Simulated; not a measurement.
A first try at a ladder of methods at one geometry of CH₃F₂NTe, SMILES NC(F)(F)[TeH], using the program through its Python package.

`ch3f2nte.py`
```python
from dataclasses import dataclass
from pathlib import Path

import dft as az
import numpy as np


@dataclass(frozen=True)
class RunConfig:
    basis: str = "def2-SVP"


settings = RunConfig()

GEOMETRY = """
N    -0.00430    1.24400   -0.37860
C     0.20700   -0.11660   -0.09680
F     0.88340   -0.68000   -1.15480
F     1.02480   -0.21340    1.06520
Te   -1.64320   -1.17100    0.12340
H    -0.52630    1.72600    0.44010
H     0.89450    1.77710   -0.48710
H    -0.74370   -2.62310    0.43270
"""


def main() -> None:
    molecule = az.Crystal.molecule()
    for line in GEOMETRY.strip().splitlines():
        symbol, *xyz = line.split()
        molecule = molecule.atom(symbol, [float(v) for v in xyz])

    setup = molecule.calculation().basis(gaussian=settings.basis)

    print("functional    E (Ha)        dipole (D)   HOMO (eV)  LUMO (eV)")
    for name in ["blyp", "r2scan", "r2scan0", "lc_wpbe", "lda"]:
        r = setup.functional(name).forces().orbitals().run(threads=1, pin="off", runs_dir="runs").report
        lines = Path(r["orbitals_path"]).read_text().splitlines()
        field_of = lambda key: [line.split("=")[1].strip() for line in lines if line.startswith(key)]
        orbitals = [(27.211386 * float(e), s, float(n)) for e, s, n in zip(field_of("Ene="), field_of("Spin="), field_of("Occup="))]
        homo = max(e for e, _, n in orbitals if n > 0.5)
        lumo = min(e for e, _, n in orbitals if n < 0.5)
        dipole = 4.803205 * np.linalg.norm(r["charge_distribution"]["dipole_moment_e_ang"])
        print(f"{name:10s} {r['free_energy'] / 27.211386246:14.6f} {dipole:9.3f} {homo:11.3f} {lumo:10.3f}")


if __name__ == "__main__":
    main()
```

```console
$ python ch3f2nte.py
functional    E (Ha)        dipole (D)   HOMO (eV)  LUMO (eV)
Traceback (most recent call last):
  File "ch3f2nte.py", line 48, in <module>
    main()
    ~~~~^^
  File "ch3f2nte.py", line 44, in main
    print(f"{name:10s} {r['free_energy'] / 27.211386246:14.6f} {dipole:9.3f} {homo:11.3f} {lumo:10.3f}")
                        ~^^^^^^^^^^^^^^^
KeyError: 'free_energy'
$ echo $?
1
```

Why does it end like this?

The fault: the report has no such key (the free energy stands under free_energy_ev). The correction:

```diff
--- before
+++ after
@@ -43,3 +43,3 @@
         dipole = 4.803205 * np.linalg.norm(r["charge_distribution"]["dipole_moment_e_ang"])
-        print(f"{name:10s} {r['free_energy'] / 27.211386246:14.6f} {dipole:9.3f} {homo:11.3f} {lumo:10.3f}")
+        print(f"{name:10s} {r['free_energy_ev'] / 27.211386246:14.6f} {dipole:9.3f} {homo:11.3f} {lumo:10.3f}")
```

The mended script runs so:

```console
$ python ch3f2nte.py
functional    E (Ha)        dipole (D)   HOMO (eV)  LUMO (eV)
blyp          -562.008067     1.696      -5.099     -1.841
r2scan        -562.081462     1.718      -5.639     -1.880
r2scan0       -562.009842     1.773      -6.697     -1.165
lc_wpbe       -561.983568     1.727      -9.089      1.015
lda           -559.661129     1.685      -5.419     -2.120
```

Total energies depend on the basis set; only differences at equal settings carry meaning. The geometry is a force-field or estimated start, not a minimum of this method, and the basis set is short of its limit. A lower total doesn't mark the better method: functionals have no common bound, and MP2 and coupled cluster aren't variational. def2 sets replace the cores of elements past krypton by effective core potentials. Levels such as HOMO and LUMO are orbital energies: with these approximate functionals they aren't the ionisation energy and electron affinity, and their gap isn't the fundamental gap. Hardware and time: 30 s on 1 thread of Arm Neoverse V1, on a shared host, peak memory 0.29 GiB.
